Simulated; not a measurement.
# HfMo2: a trial structure relaxed, part 2 of 3

Where does HfMo2 go from the start given, cadmium chloride type (R-3m, No. 166)?

DFT PBE, scalar-relativistic, plane waves, PAW.

### Step 3. Coarse relaxation

Input file input.yaml:

```yaml
crystal:
  lattice:
    - [1.7369036392, 1.0028017836, 5.2458933126]
    - [-1.7369036392, 1.0028017836, 5.2458933126]
    - [0.0, -2.0056035673, 5.2458933126]
  atoms:
    - { symbol: Hf, position: [0.0, 0.0, 0.0] }
    - { symbol: Mo, position: [0.75, 0.75, 0.75] }
    - { symbol: Mo, position: [0.25, 0.25, 0.25] }
basis:
  ecutwfc: 420
kpoints:
  mp_grid: { grid: [6, 6, 6] }
hamiltonian:
  xc: pbe
scf:
  occupations: { method: gaussian, width: 0.1 }
  lower_state_search: "off"
output:
  forces: true
  stress: true
  eigenvalues: true
relax:
  adjacent_minimum: "off"
  f_tol: 0.04
  max_steps: 70
  cell: { stress_tol: 0.4 }
```

On the command line:

```console
dft run input.yaml --threads 1 --pin off --max-ram 2560MiB --backend cpu --events-out ev --progress --plain --runs-dir out
```

Output:

```text
Warning: RAYON_NUM_THREADS=1 ignored (pool sized by the plan → 1); use --threads N
basis.fft_grid_basis auto: the FFT boxes are laid along the combinations [[1, 0, -1], [0, 1, -1], [0, 0, 1]] of the cell's own vectors, 3.474, 3.474 and 5.616 Å long. The dense box has 24×24×40 points. Along the cell's own vectors, as sized, it would have 40×40×40, 2.78 times as many. Of the 12 symmetry operations that the crystal satisfies within crystal.symmetry.tolerance (time reversal apart; of a slab, those that keep its plane) the dense box along the cell's own vectors carries 12, and the one as laid loses 8 of those. basis.fft_grid_basis: typed keeps the cell's own vectors: state it where this run's energies or levels are differenced outside the engine with another run's, or held beside a run that keeps those vectors.
Engine: dft, x86_64-unknown-linux-gnu
Pseudopotentials: kind: paw
Pseudopotential: Hf, paw, valence charge 26, recommended cutoff 420 eV (normal), Hf.paw
Pseudopotential: Mo, paw, valence charge 14, recommended cutoff 420 eV (normal), Mo.paw
Functional definition: PBE
  parameter kappa = 0.804
  parameter beta = 0.06672455060314922
  exchange = pbe_x(kappa = kappa, mu = beta*pi^2/3)
  correlation = pbe_c(beta = beta)
Crystal: 3 atoms, lattice volume = 54.823 Å³
Basis set: ecut = 420 eV, 1073 PW (Γ), FFT grids on a1−a3, a2−a3, a3, exchange–correlation on 48×48×80 points (8 copies of the dense FFT grid, shifted against one another)
Bands: 33, of which v1, the nominal top of the filled ones, is band 27 counted from 1 (26 counted from 0)
Symmetry: 12 space group operations
Space group: R-3m (ITA 166), of the structure as read, at distance tolerance 3.8e-5 Å
k-points: 32 of 216
Non-local potential: Hf, projectors of the file, l = 0: 3, l = 1: 2, l = 2: 2, l = 3: 3
Non-local potential: Mo, projectors of the file, l = 0: 3, l = 1: 2, l = 2: 2, l = 3: 1
PAW form: soft (Blöchl's): semilocal exchange-correlation on the pseudo side does not see the compensation charge
PAW one-centre angular grid: Hf, 590 points (default); XC on 64 Gauss nodes
PAW one-centre angular grid: Mo, 590 points (default); XC on 64 Gauss nodes
Initial density: superposition of atomic densities (neutral atoms: chi_scale 0, normalization atom), corrected by the library's trained network
Initial wavefunctions: pseudopotential atomic-orbital guess
Functional: x = pbe(κ = 0.804, μ = 0.2195149727645171), c = pbe(β = 0.06672455060314922)
SCF iter   1: F=—  HF=-25626.421143 eV  |F-HF|=—  |Δ(HF+E_count)|=         —  Δρ=1.10e-2  dr2=5.02e-2  ethr=1.77e-3  ⟨swp⟩=5.2  Hψ=3795  notcnv=0
preconditioner: auto → Kerker (q_TF=auto, 2.721 Å⁻¹)  [metal: Δε(μ)=0.020 eV  Ē_g=12.174 eV  σ=0.100 eV  W_gap=0.11  n_scr=22 (ndim 8)  ℏωp=30.1 eV  f_vac=0.000  D(μ)=4.43/eV (n_scr^D=60)]
SCF iter   2: F=—  HF=-25626.409053 eV  |F-HF|=—  |Δ(HF+E_count)|=   1.21e-2  Δρ=6.16e-3  dr2=2.14e-2  ethr=9.30e-5  ⟨swp⟩=1.0  Hψ=1312  notcnv=0
SCF iter   3: F=—  HF=-25626.407401 eV  |F-HF|=—  |Δ(HF+E_count)|=   1.65e-3  Δρ=1.11e-3  dr2=1.83e-3  ethr=3.97e-5  ⟨swp⟩=2.0  Hψ=1270  notcnv=0
SCF iter   4: F=—  HF=-25626.407133 eV  |F-HF|=—  |Δ(HF+E_count)|=   2.68e-4  Δρ=4.05e-4  dr2=1.22e-4  ethr=3.39e-6  ⟨swp⟩=2.0  Hψ=1512  notcnv=0
SCF iter   5: F=—  HF=-25626.407002 eV  |F-HF|=—  |Δ(HF+E_count)|=   1.31e-4  Δρ=3.44e-4  dr2=6.02e-5  ethr=2.26e-7  ⟨swp⟩=2.1  Hψ=1902  notcnv=0
SCF iter   6: F=—  HF=-25626.406986 eV  |F-HF|=—  |Δ(HF+E_count)|=   1.63e-5  Δρ=1.09e-4  dr2=8.17e-6  ethr=1.12e-7  ⟨swp⟩=2.1  Hψ=1598  notcnv=0
SCF iter   7: F=—  HF=-25626.406986 eV  |F-HF|=—  |Δ(HF+E_count)|=   1.65e-7  Δρ=3.06e-5  dr2=5.56e-7  ethr=1.51e-8  ⟨swp⟩=2.2  Hψ=1791  notcnv=0
SCF iter   8: F=-25626.406986 eV  HF=-25626.406986 eV  |F-HF|=3.88e-9  |Δ(HF+E_count)|=   4.45e-8  Δρ=5.93e-6  dr2=1.63e-8  ethr=1.85e-10  ⟨swp⟩=7.4  Hψ=3956  notcnv=0
the search or the solves at the SCF's close seem to have found levels that the self-consistency loop had missed (the run counts 1). By its estimate they hold under 1e-12 electrons; where the run keeps them, the occupations were computed again with them
SCF 1 converged in 8 iterations: F = -25626.406986 eV  dr2 = 1.63e-8
relax step   1: F+E_penalty+E_count = -25626.40698593 eV  Δ(F+E_penalty+E_count) = +0.000e0 eV  max|allowed force component| = 6.268e0 eV/Å  Δτ_max = 0.0000 Å  P = +31.589 GPa  Ω = 54.823 Å³  (8 SCF iters, dr2 threshold 1.00e-7 eV, accepted)
Crystal: 3 atoms, lattice volume = 57.401 Å³
Basis set: ecut = 420 eV, 1097 PW (Γ), FFT grids on a1−a3, a2−a3, a3, exchange–correlation on 48×48×80 points (8 copies of the dense FFT grid, shifted against one another)
Initial density: handed on by an earlier stage of this run
Initial wavefunctions: those handed on with the density
iter 1 solved again at ethr=2.01e-3 eV; its pass at ethr=3.10e-3 eV (dr2=1.09e0 eV) is discarded
SCF iter   1: F=—  HF=-25628.978442 eV  |F-HF|=—  |Δ(HF+E_count)|=         —  Δρ=3.11e-2  dr2=1.09e0  ethr=2.01e-3  ⟨swp⟩=1.0  Hψ=6090  notcnv=0
preconditioner: auto → Kerker (q_TF=auto, 2.701 Å⁻¹)  [metal: Δε(μ)=0.025 eV  Ē_g=11.664 eV  σ=0.100 eV  W_gap=0.14  n_scr=22 (ndim 8)  ℏωp=29.4 eV  f_vac=0.000  D(μ)=4.73/eV (n_scr^D=60)]
SCF iter   2: F=—  HF=-25628.878371 eV  |F-HF|=—  |Δ(HF+E_count)|=   1.00e-1  Δρ=1.85e-2  dr2=4.01e-1  ethr=2.01e-3  ⟨swp⟩=1.0  Hψ=1056  notcnv=0
SCF iter   3: F=—  HF=-25628.827418 eV  |F-HF|=—  |Δ(HF+E_count)|=   5.10e-2  Δρ=3.75e-3  dr2=8.39e-3  ethr=7.42e-4  ⟨swp⟩=2.0  Hψ=1769  notcnv=0  defer=1
SCF iter   4: F=—  HF=-25628.816584 eV  |F-HF|=—  |Δ(HF+E_count)|=   1.08e-2  Δρ=2.58e-3  dr2=3.08e-3  ethr=1.55e-5  ⟨swp⟩=2.0  Hψ=1926  notcnv=0  defer=1
SCF iter   5: F=—  HF=-25628.817039 eV  |F-HF|=—  |Δ(HF+E_count)|=   4.54e-4  Δρ=7.35e-4  dr2=7.16e-4  ethr=5.70e-6  ⟨swp⟩=2.0  Hψ=1923  notcnv=0  defer=1
SCF iter   6: F=—  HF=-25628.816938 eV  |F-HF|=—  |Δ(HF+E_count)|=   1.01e-4  Δρ=1.99e-4  dr2=3.14e-5  ethr=1.33e-6  ⟨swp⟩=2.0  Hψ=1271  notcnv=0  defer=1
SCF iter   7: F=—  HF=-25628.816937 eV  |F-HF|=—  |Δ(HF+E_count)|=   7.19e-7  Δρ=6.80e-5  dr2=4.45e-6  ethr=5.82e-8  ⟨swp⟩=2.2  Hψ=1757  notcnv=0  defer=1
SCF iter   8: F=-25628.816936 eV  HF=-25628.816936 eV  |F-HF|=1.01e-7  |Δ(HF+E_count)|=   1.05e-6  Δρ=1.80e-5  dr2=2.83e-7  ethr=5.56e-10  ⟨swp⟩=4.1  Hψ=4727  notcnv=0
SCF 2 converged in 8 iterations: F = -25628.816936 eV  dr2 = 2.83e-7
relax step   2: F+E_penalty+E_count = -25628.81693591 eV  Δ(F+E_penalty+E_count) = -2.410e0 eV  max|allowed force component| = 4.797e0 eV/Å  Δτ_max = 0.1957 Å  P = +6.732 GPa  Ω = 57.401 Å³  energy of the carried Pulay correction = -1.309e-3 eV  (8 SCF iters, dr2 threshold 3.00e-7 eV, accepted)
Crystal: 3 atoms, lattice volume = 56.809 Å³
Basis set: ecut = 420 eV, 1091 PW (Γ), FFT grids on a1−a3, a2−a3, a3, exchange–correlation on 48×48×80 points (8 copies of the dense FFT grid, shifted against one another)
iter 1 solved again at ethr=6.16e-4 eV; its pass at ethr=3.10e-3 eV (dr2=3.33e-1 eV) is discarded
SCF iter   1: F=—  HF=-25630.684213 eV  |F-HF|=—  |Δ(HF+E_count)|=         —  Δρ=2.94e-2  dr2=3.40e-1  ethr=6.16e-4  ⟨swp⟩=1.0  Hψ=5509  notcnv=0
preconditioner: auto → Resta (q_TF=auto, 2.705 Å⁻¹)  ε∞=7.1  [insulator: Δε(μ)=0.118 eV  Ē_g=11.982 eV  σ=0.100 eV  W_gap=0.59  n_scr=22 (ndim 8)  ℏωp=29.6 eV  f_vac=0.000  D(μ)=2.70/eV (n_scr^D=28)  ε∞_Penn≈7.1]
SCF iter   2: F=—  HF=-25630.633313 eV  |F-HF|=—  |Δ(HF+E_count)|=   5.09e-2  Δρ=1.65e-2  dr2=1.17e-1  ethr=6.16e-4  ⟨swp⟩=2.0  Hψ=1211  notcnv=0
SCF iter   3: F=—  HF=-25630.614693 eV  |F-HF|=—  |Δ(HF+E_count)|=   1.86e-2  Δρ=1.91e-3  dr2=1.91e-3  ethr=2.17e-4  ⟨swp⟩=2.9  Hψ=2000  notcnv=0
SCF iter   4: F=—  HF=-25630.613307 eV  |F-HF|=—  |Δ(HF+E_count)|=   1.39e-3  Δρ=1.20e-3  dr2=3.70e-4  ethr=3.53e-6  ⟨swp⟩=2.0  Hψ=1925  notcnv=0
SCF iter   5: F=—  HF=-25630.613218 eV  |F-HF|=—  |Δ(HF+E_count)|=   8.93e-5  Δρ=4.52e-4  dr2=5.40e-5  ethr=6.86e-7  ⟨swp⟩=2.0  Hψ=1280  notcnv=0
SCF iter   6: F=—  HF=-25630.613229 eV  |F-HF|=—  |Δ(HF+E_count)|=   1.07e-5  Δρ=9.02e-5  dr2=2.44e-6  ethr=1.00e-7  ⟨swp⟩=1.0  Hψ=1056  notcnv=0
SCF iter   7: F=—  HF=-25630.613229 eV  |F-HF|=—  |Δ(HF+E_count)|=   7.06e-7  Δρ=1.70e-5  dr2=1.06e-7  ethr=5.56e-10  ⟨swp⟩=6.8  Hψ=4865  notcnv=0
SCF iter   8: F=-25630.613229 eV  HF=-25630.613229 eV  |F-HF|=3.35e-9  |Δ(HF+E_count)|=   4.38e-8  Δρ=4.71e-6  dr2=1.29e-8  ethr=1.97e-10  ⟨swp⟩=4.0  Hψ=3545  notcnv=0
SCF 3 converged in 8 iterations: F = -25630.613229 eV  dr2 = 1.29e-8
relax step   3: F+E_penalty+E_count = -25630.61322938 eV  Δ(F+E_penalty+E_count) = -1.796e0 eV  max|allowed force component| = 3.614e0 eV/Å  Δτ_max = 0.1951 Å  P = +0.442 GPa  Ω = 56.809 Å³  energy of the carried Pulay correction = -1.013e-3 eV  (8 SCF iters, dr2 threshold 3.00e-7 eV, accepted)
[... from here on, the SCF cycles and remarks between the steps are left out ...]
relax step   4: F+E_penalty+E_count = -25631.60391025 eV  Δ(F+E_penalty+E_count) = -9.907e-1 eV  max|allowed force component| = 3.160e-1 eV/Å  Δτ_max = 0.1980 Å  P = +6.590 GPa  Ω = 55.696 Å³  energy of the carried Pulay correction = -4.502e-4 eV  (8 SCF iters, dr2 threshold 3.00e-7 eV, accepted)
relax step   5: F+E_penalty+E_count = -25631.89399208 eV  Δ(F+E_penalty+E_count) = -2.901e-1 eV  max|allowed force component| = 2.231e-1 eV/Å  Δτ_max = 0.0008 Å  P = -0.717 GPa  Ω = 57.458 Å³  energy of the carried Pulay correction = -1.336e-3 eV  (7 SCF iters, dr2 threshold 3.00e-7 eV, accepted)
relax step   6: F+E_penalty+E_count = -25632.13210634 eV  Δ(F+E_penalty+E_count) = -2.381e-1 eV  max|allowed force component| = 4.105e-1 eV/Å  Δτ_max = 0.0016 Å  P = -2.241 GPa  Ω = 57.155 Å³  energy of the carried Pulay correction = -1.186e-3 eV  (7 SCF iters, dr2 threshold 3.00e-7 eV, accepted)
relax step   7: F+E_penalty+E_count = -25632.35259583 eV  Δ(F+E_penalty+E_count) = -2.205e-1 eV  max|allowed force component| = 5.809e-2 eV/Å  Δτ_max = 0.0299 Å  P = -2.706 GPa  Ω = 55.972 Å³  energy of the carried Pulay correction = -5.906e-4 eV  (8 SCF iters, dr2 threshold 3.00e-7 eV, accepted)
relax step   8: F+E_penalty+E_count = -25632.47269148 eV  Δ(F+E_penalty+E_count) = -1.201e-1 eV  max|allowed force component| = 1.216e-1 eV/Å  Δτ_max = 0.0158 Å  P = +1.602 GPa  Ω = 53.610 Å³  energy of the carried Pulay correction = +6.370e-4 eV  (9 SCF iters, dr2 threshold 3.00e-7 eV, accepted)
relax step   9: F+E_penalty+E_count = -25632.46706711 eV  Δ(F+E_penalty+E_count) = +5.624e-3 eV  max|allowed force component| = 1.197e-1 eV/Å  Δτ_max = 0.0049 Å  P = -1.636 GPa  Ω = 54.131 Å³  energy of the carried Pulay correction = +3.617e-4 eV  (8 SCF iters, dr2 threshold 3.00e-7 eV, rejected (line search))
relax step  10: F+E_penalty+E_count = -25632.47618489 eV  Δ(F+E_penalty+E_count) = -3.493e-3 eV  max|allowed force component| = 5.617e-3 eV/Å  Δτ_max = 0.0024 Å  P = -0.198 GPa  Ω = 53.988 Å³  energy of the carried Pulay correction = +4.367e-4 eV  (9 SCF iters, accepted)
relax step  11: F+E_penalty+E_count = -25632.51495225 eV  Δ(F+E_penalty+E_count) = -3.877e-2 eV  max|allowed force component| = 9.287e-3 eV/Å  Δτ_max = 0.0000 Å  P = +0.849 GPa  Ω = 53.988 Å³  stress off target by 2.92e0 GPa  SCF on the basis re-selected at this cell (its energy is not comparable with the rows above)  (6 SCF iters)
relax step  12: F+E_penalty+E_count = -25632.52066773 eV  Δ(F+E_penalty+E_count) = -5.715e-3 eV  max|allowed force component| = 1.343e-4 eV/Å  Δτ_max = 0.0013 Å  P = +0.603 GPa  Ω = 53.937 Å³  energy of the carried Pulay correction = +3.268e-5 eV  (6 SCF iters, dr2 threshold 3.00e-7 eV, accepted)
relax step  13: F+E_penalty+E_count = -25632.52096011 eV  Δ(F+E_penalty+E_count) = -2.924e-4 eV  max|allowed force component| = 1.448e-2 eV/Å  Δτ_max = 0.0015 Å  P = -0.015 GPa  Ω = 54.146 Å³  energy of the carried Pulay correction = -2.960e-5 eV  (6 SCF iters, dr2 threshold 3.00e-7 eV, accepted)
iter 1 solved again at ethr=9.73e-8 eV; its pass at ethr=3.10e-3 eV (dr2=5.25e-5 eV) is discarded
SCF iter   1: F=—  HF=-25632.520980 eV  |F-HF|=—  |Δ(HF+E_count)|=         —  Δρ=4.28e-5  dr2=4.76e-8  ethr=9.73e-8  ⟨swp⟩=3.0  Hψ=6052  notcnv=0
preconditioner: auto → Kerker (q_TF=auto, 2.727 Å⁻¹)  [metal: Δε(μ)=0.013 eV  Ē_g=8.481 eV  σ=0.100 eV  W_gap=0.07  n_scr=22 (ndim 8)  ℏωp=27.6 eV  f_vac=0.000  D(μ)=2.58/eV (n_scr^D=30)]
SCF iter   2: F=—  HF=-25632.520979 eV  |F-HF|=—  |Δ(HF+E_count)|=   4.02e-7  Δρ=2.19e-5  dr2=1.29e-8  ethr=8.81e-11  ⟨swp⟩=2.1  Hψ=1930  notcnv=0
SCF iter   3: F=—  HF=-25632.520980 eV  |F-HF|=—  |Δ(HF+E_count)|=   4.40e-7  Δρ=5.09e-6  dr2=1.96e-9  ethr=2.39e-11  ⟨swp⟩=2.1  Hψ=1876  notcnv=0
iter 4 did not close the SCF: its close was put off for the readings that it lacked (scf_convergence_deferred on its scf_iter line)
SCF iter   4: F=-25632.520980 eV  HF=-25632.520980 eV  |F-HF|=1.86e-10  |Δ(HF+E_count)|=   2.15e-8  Δρ=7.19e-7  dr2=2.91e-10  ethr=3.63e-12  ⟨swp⟩=2.2  Hψ=1575  notcnv=0
iter 5 did not close the SCF: its close was put off for the readings that it lacked (scf_convergence_deferred on its scf_iter line)
SCF iter   5: F=-25632.520980 eV  HF=-25632.520980 eV  |F-HF|=6.55e-11  |Δ(HF+E_count)|=  4.73e-11  Δρ=2.64e-7  dr2=6.49e-11  ethr=1.00e-12  ⟨swp⟩=2.0  Hψ=1280  notcnv=0
SCF iter   6: F=-25632.520980 eV  HF=-25632.520980 eV  |F-HF|=7.28e-12  |Δ(HF+E_count)|=  7.28e-12  Δρ=8.22e-8  dr2=3.42e-12  ethr=1.00e-12  ⟨swp⟩=2.0  Hψ=3059  notcnv=0
SCF 14 converged in 6 iterations: F = -25632.520980 eV  dr2 = 3.42e-12
relax step  14: F+E_penalty+E_count = -25632.52097972 eV  Δ(F+E_penalty+E_count) = -1.961e-5 eV  max|allowed force component| = 1.450e-2 eV/Å  Δτ_max = 0.0000 Å  P = -0.016 GPa  Ω = 54.146 Å³  stress off target by 1.66e-2 GPa  SCF on the basis re-selected at this cell (its energy is not comparable with the rows above)  (6 SCF iters)
basis re-selected at this cell: Δ(F+E_penalty+E_count) = -1.961e-5 eV, ΔP = -0.001 GPa vs the last step (what re-selecting the basis moved, of the pressure what is left beyond the Pulay correction that the steps carried, after the strain that the cell walked since its last selection, with what the two solves' SCF thresholds leave and, on support functions, any second-order correction that the steps lacked; it is no measure of the basis error at this ecutwfc). This SCF's stress stands 1.66e-2 GPa from its target on what of the cell is left free (relax.cell.stress_tol is 4.00e-1 GPa) and its largest allowed force component is 1.45e-2 eV/Å (relax.f_tol is 4.00e-2 eV/Å): within both
SCF converged after 6 iterations
Free energy (F): -25632.520980 eV
Harris-Foulkes:  -25632.520980 eV  (|F-HF|=7.28e-12)
Internal energy: -25632.508085 eV  (E = F + TS)
E sigma→0 (E₀):  -25632.514532 eV
Entropy (-TS):   -0.012895 eV (-4.298 meV/atom)
Fermi energy:    19.997301 eV
--- Per-component energies (eV) ---
  E_band       = -75.433645
  E_kinetic    = 1308.224999
  E_local      = -7189.175854  (includes V_loc(G=0)·N_el)
  E_nonlocal   = -956.164670
  E_hartree    = 3177.452880
  E_xc         = -667.179186
  E_vxc        = -724.288824  (∫ρ·V_xc dr)
  E_paw        = -13331.840525  (= ΣΔE_a)
  E_vpaw       = 1131.064853  (= ΣTr[D̂ρ^β])
  E_aug_tail   = 0.000082  (compensation charges beyond the density's cutoff)
  E_ewald      = -7973.825811
  E_smearing   = -0.012895  (= −TS)
  E_closure    = -0.000000  (closes the sum)
  Σ components = -25632.520980   (vs F -25632.520980, Δ=0.00e0)
--- Forces (eV/Å), atoms counted from 1 ---
  atom   1  Hf    -0.00000000     0.00000000     0.00000000
  atom   2  Mo     0.00000000     0.00000000    -0.01449903
  atom   3  Mo     0.00000000    -0.00000000     0.01449903
  max |Σ_I F_I| component: 8.55e-31 eV/Å
--- Stress (GPa, compression-positive) ---
       -0.015146       0.000000       0.000000
        0.000000      -0.015146       0.000000
        0.000000       0.000000      -0.016613
  P = ⅓ Tr σ = -0.0156 GPa (-0.156 kbar)
--- Band table (eV; the first three rows and the last of 32) ---
  k-point 0: bands = ["-41.4516", "-40.6427", "-40.3855", "-15.0457", "-14.5559", "-14.5559", "-14.2765", "-14.2765", "-14.1290", "-10.1548", "-9.7688", "-9.7688", "8.5620", "8.6111", "8.6217", "8.6217", "8.6496", "8.6496", "8.6762", "13.0845", "15.8011", "15.9970", "18.6924", "18.6924", "18.8272", "18.8272", "19.7281", "20.7143", "20.7143", "21.3997", "21.7384", "22.3170", "22.3170"]
  k-point 1: bands = ["-41.4361", "-40.6152", "-40.3875", "-15.0324", "-14.7304", "-14.6042", "-14.3454", "-14.2827", "-14.0923", "-10.1348", "-9.9742", "-9.8160", "8.5784", "8.6152", "8.6242", "8.6295", "8.6385", "8.6447", "8.6583", "13.9415", "16.3748", "16.6590", "17.8207", "18.1273", "18.8955", "19.4452", "19.4819", "20.2611", "20.7134", "20.8158", "21.6321", "22.1662", "22.4032"]
  k-point 2: bands = ["-41.4050", "-40.5507", "-40.4008", "-15.0700", "-14.9933", "-14.6930", "-14.3978", "-14.3022", "-14.1214", "-10.3634", "-10.0917", "-9.9091", "8.6051", "8.6103", "8.6103", "8.6257", "8.6453", "8.6459", "8.6510", "15.6653", "16.4315", "16.5455", "17.5166", "18.2756", "18.6939", "18.7762", "20.5764", "20.8593", "20.9492", "21.1345", "21.7801", "22.9033", "23.5136"]
  k-point 31: bands = ["-41.4508", "-40.6468", "-40.3822", "-15.0709", "-14.5565", "-14.5565", "-14.2758", "-14.2758", "-14.0926", "-10.1697", "-9.7689", "-9.7689", "8.5620", "8.6118", "8.6215", "8.6215", "8.6497", "8.6497", "8.6762", "13.9846", "14.6469", "15.7009", "18.6429", "18.6429", "18.8639", "18.8639", "20.3353", "20.5791", "21.0625", "21.0625", "21.4704", "21.4704", "23.1038"]
--- Relaxed structure (12 steps of the walk, 11 accepted, 2 SCFs on fresh bases) ---
  F+E_penalty+E_count = -25632.52097972 eV   max|allowed force component| = 1.450e-2 eV/Å   (the final SCF, on the basis selected at the relaxed cell)
  cell:  # Å, volume = 54.1461 Å³
    - [1.5419569742911212, 0.8902492741649136, 6.574038212629386]
    - [-1.5419569742911212, 0.8902492741649136, 6.574038212629386]
    - [1.463223240040724e-33, -1.7804985483924853, 6.574038212620902]
  atoms:
    - { symbol: Hf, position: [-1.768231141504122e-18, -1.768231141504122e-18, -1.7682311413933054e-18] }
    - { symbol: Mo, position: [0.784470023383518, 0.784470023383518, 0.784470023383518] }
    - { symbol: Mo, position: [0.2155299766164821, 0.2155299766164821, 0.2155299766164821] }
```

Run time: 45 s. Hardware: 1 thread of Intel Xeon Platinum 8375C at 2.90GHz (Ice Lake), shared host; peak memory 0.43 GiB.

Relaxation path:

| step | energy from step 1 (eV/cell) | largest force component (eV/Å) | pressure (GPa) | volume (Å³) |
| --- | --- | --- | --- | --- |
| 1 | 0.0000 | 6.2676 | 31.59 | 54.82 |
| 2 | -2.4099 | 4.7974 | 6.73 | 57.40 |
| 3 | -4.2062 | 3.6144 | 0.44 | 56.81 |
| 4 | -5.1969 | 0.3160 | 6.59 | 55.70 |
| 5 | -5.4870 | 0.2231 | -0.72 | 57.46 |
| 6 | -5.7251 | 0.4105 | -2.24 | 57.15 |
| 7 | -5.9456 | 0.0581 | -2.71 | 55.97 |
| 8 | -6.0657 | 0.1216 | 1.60 | 53.61 |
| 9 | -6.0601 | 0.1197 | -1.64 | 54.13 |
| 10 | -6.0692 | 0.0056 | -0.20 | 53.99 |
| 11 | -6.1080 | 0.0093 | 0.85 | 53.99 |
| 12 | -6.1137 | 0.0001 | 0.60 | 53.94 |
| 13 | -6.1140 | 0.0145 | -0.02 | 54.15 |
| 14 | -6.1140 | 0.0145 | -0.02 | 54.15 |

Step 1 is the start. Steps 11, 14 each repeat the geometry before them on a plane-wave basis chosen anew, so the energy can jump there without any move. Step 9 was tried and not accepted.

Lengths and angles in the start's conventional setting:

|  | before | after | change |
| --- | --- | --- | --- |
| a (Å) | 3.474 | 3.084 | -11.2 % |
| b (Å) | 3.474 | 3.084 | -11.2 % |
| c (Å) | 15.738 | 19.722 | +25.3 % |
| volume (Å³/atom) | 18.27 | 18.05 | -1.2 % |
| shortest distance (Å) | 2.396 | 2.624 | +9.5 % |
| space group (0.01 Å) | R-3m | R-3m | same |

Forces and stress were held to the start's 12 operations: a distortion of lower symmetry was not tested.

(Continued in part 3 of 3.)
